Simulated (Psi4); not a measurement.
# Be2H4 ((HBe-mu-H)2) at BP86/cc-pVTZ (sweep point 3)

What is the vertical ionisation energy of Be2H4 ((HBe-mu-H)2) at BP86/cc-pVTZ (sweep point 3)? 

The results are computed with Psi4 1.11.

4 further runs of the same task are left out: 4 set aside as unsound or not needed.

### Step 1. The molecule

The species is Be2H4 (6 atoms), meant as a singlet with charge 0. The shape comes from GFN2-xTB, which is rough for such elements, and wasn't checked as a minimum.

Bond lengths: Be1–H2 1.292 Å, Be1–H3 1.475 Å, H3–Be4 1.481 Å, Be4–H5 1.293 Å, Be1–H6 1.483 Å, Be4–H6 1.475 Å. Angles: Be1–H3–Be4 87.5°, Be1–H6–Be4 87.4°, H2–Be1–H3 134.0°, H2–Be1–H6 133.5°, H3–Be1–H6 92.5°, H3–Be4–H5 133.5°, H3–Be4–H6 92.6°, H5–Be4–H6 133.9°.

### Step 2. The energy at BP86/cc-pVTZ (sweep point 3)

Input file be2h4.in:

```
memory 1600 mb

molecule {
  0 1
  Be    -0.467270     0.905320     0.084100
  H     -1.048410     2.053320     0.200840
  H     -0.946290    -0.489430     0.077920
  Be     0.466060    -0.904900    -0.086820
  H      1.050010    -2.053650    -0.189130
  H      0.945900     0.489340    -0.086910
  symmetry c1
}

set globals {
  basis cc-pVTZ
  puream true
  scf_type pk
  dft_radial_points 35
  dft_spherical_points 110
}

E, wfn = energy('bp86', return_wfn=True)
```

The run is started by

```sh
psi4 be2h4.in be2h4.out -n 1
```

be2h4.out:

```text
[...]
  Running in c1 symmetry.
[...]
  Nuclear repulsion =   15.606801799951471
[...]
  Multiplicity = 1
[...]
  Nalpha       = 6
  Nbeta        = 6
[...]
    Number of basis functions: 116
[...]
   @RKS iter   1:   -31.76943262558427   -5.11700e-01   2.72385e-03 ADIIS/DIIS
[...]
   @RKS iter   6:   -31.86152757375267   -2.17070e-07   8.07984e-07 DIIS
[...]
    Orbital Energies [Eh]
    ---------------------
    Doubly Occupied:
       1A     -3.856409     2A     -3.856019     3A     -0.437702
       4A     -0.313211     5A     -0.292248     6A     -0.280956
[...]
  @RKS Final Energy:   -31.86152757375267
   => Energetics <=
    Nuclear Repulsion Energy =             15.6068017999514712
    One-Electron Energy =                 -71.6612156370146636
    Two-Electron Energy =                  31.3995987670205743
    DFT Exchange-Correlation Energy =      -7.2067125037100537
    Empirical Dispersion Energy =           0.0000000000000000
    VV10 Nonlocal Energy =                  0.0000000000000000
    Total Energy =                        -31.8615275737526744
[...]
 Multipole Moments:
 ------------------------------------------------------------------------------------
     Multipole            Electronic (a.u.)      Nuclear  (a.u.)        Total (a.u.)
 ------------------------------------------------------------------------------------
 L = 1.  Multiply by 2.5417464519 to convert [e a0] to [Debye]
 Dipole X            :         -0.0058747            0.0030983           -0.0027764
 Dipole Y            :          0.0025661           -0.0010754            0.0014906
 Dipole Z            :         -0.0157863            0.0069647           -0.0088216
 Magnitude           :                                                    0.0093675
[...]
```

It took 5.1 s on 1 thread of AMD EPYC 9R14 (Zen 4), shared host; peak memory 0.72 GiB.

### Step 3. The doublet cation at the same level

Input file calc.inp:

```
memory 1600 mb

molecule system {
  1 2
  Be    -0.467270     0.905320     0.084100
  H     -1.048410     2.053320     0.200840
  H     -0.946290    -0.489430     0.077920
  Be     0.466060    -0.904900    -0.086820
  H      1.050010    -2.053650    -0.189130
  H      0.945900     0.489340    -0.086910
  symmetry c1
}

set basis cc-pVTZ
set reference uks
set puream true
set scf_type pk
set dft_radial_points 35
set dft_spherical_points 110
set maxiter 150

energy('bp86')
print_variables()
```

The run is started by

```sh
psi4 calc.inp calc.out -n 1
```

calc.out:

```text
[...]
  Running in c1 symmetry.
[...]
  Nuclear repulsion =   15.606801799951471
[...]
  Multiplicity = 2
[...]
  Nalpha       = 6
  Nbeta        = 5
[...]
    Number of basis functions: 116
[...]
   @UKS iter   1:   -31.41568977916746   -1.57957e-01   1.89902e-03 ADIIS/DIIS
[...]
   @UKS iter  16:   -31.45651805873073   -2.01474e-08   5.38509e-07 DIIS
[...]
   @S^2 Observed:                7.534250077E-01
[...]
    Orbital Energies [Eh]
    ---------------------
    Alpha Occupied:
       1A     -4.132489     2A     -4.132144     3A     -0.670949
       4A     -0.593543     5A     -0.583864     6A     -0.538471
    Alpha Virtual:
       7A     -0.337804     8A     -0.250951     9A     -0.225904
      10A     -0.192622    11A     -0.149727    12A     -0.120594
      13A     -0.113847    14A     -0.091516    15A     -0.091200
      16A     -0.055755    17A     -0.036816    18A     -0.019651
      19A     -0.008468    20A      0.013057    21A      0.035449
      22A      0.043444    23A      0.046596    24A      0.127284
      25A      0.132302    26A      0.144959    27A      0.170477
[...]
  @UKS Final Energy:   -31.45651805873073
   => Energetics <=
    Nuclear Repulsion Energy =             15.6068017999514712
    One-Electron Energy =                 -68.4758768579726933
    Two-Electron Energy =                  28.3260717947635072
    DFT Exchange-Correlation Energy =      -6.9135147954730130
    Empirical Dispersion Energy =           0.0000000000000000
    VV10 Nonlocal Energy =                  0.0000000000000000
    Total Energy =                        -31.4565180587307296
[...]
 Multipole Moments:
 ------------------------------------------------------------------------------------
     Multipole            Electronic (a.u.)      Nuclear  (a.u.)        Total (a.u.)
 ------------------------------------------------------------------------------------
 L = 1.  Multiply by 2.5417464519 to convert [e a0] to [Debye]
 Dipole X            :         -0.0034914            0.0030983           -0.0003931
 Dipole Y            :         -0.0014647           -0.0010754           -0.0025402
 Dipole Z            :         -0.0089625            0.0069647           -0.0019978
 Magnitude           :                                                    0.0032555
[...]
```

It took 7.5 s on 1 thread of AMD EPYC 9R14 (Zen 4), shared host; peak memory 0.72 GiB.

### Step 4. Summary of results

Level: BP86/cc-pVTZ (sweep point 3).

| quantity | value |
| --- | --- |
| singlet Be2H4: total energy | -31.86153 Eh |
| singlet Be2H4: dipole moment | 0.02 D |
| singlet Be2H4: HOMO energy | -7.65 eV |
| singlet Be2H4: LUMO energy | -3.23 eV |
| singlet Be2H4: HOMO–LUMO gap | 4.42 eV |
| doublet cation: total energy | -31.45652 Eh |
| doublet cation: HOMO energy (highest over α and β) | -14.62 eV |
| doublet cation: LUMO energy (lowest over α and β) | -14.43 eV |
| doublet cation: ⟨S²⟩ | 0.753 |
| vertical ionisation energy (to the doublet cation) | 11.021 eV |

What this shows: Removing an electron at fixed nuclei costs 11.02 eV (1063 kJ/mol). −ε(HOMO) before ionisation, 7.65 eV, is 3.38 eV below this ionisation energy.
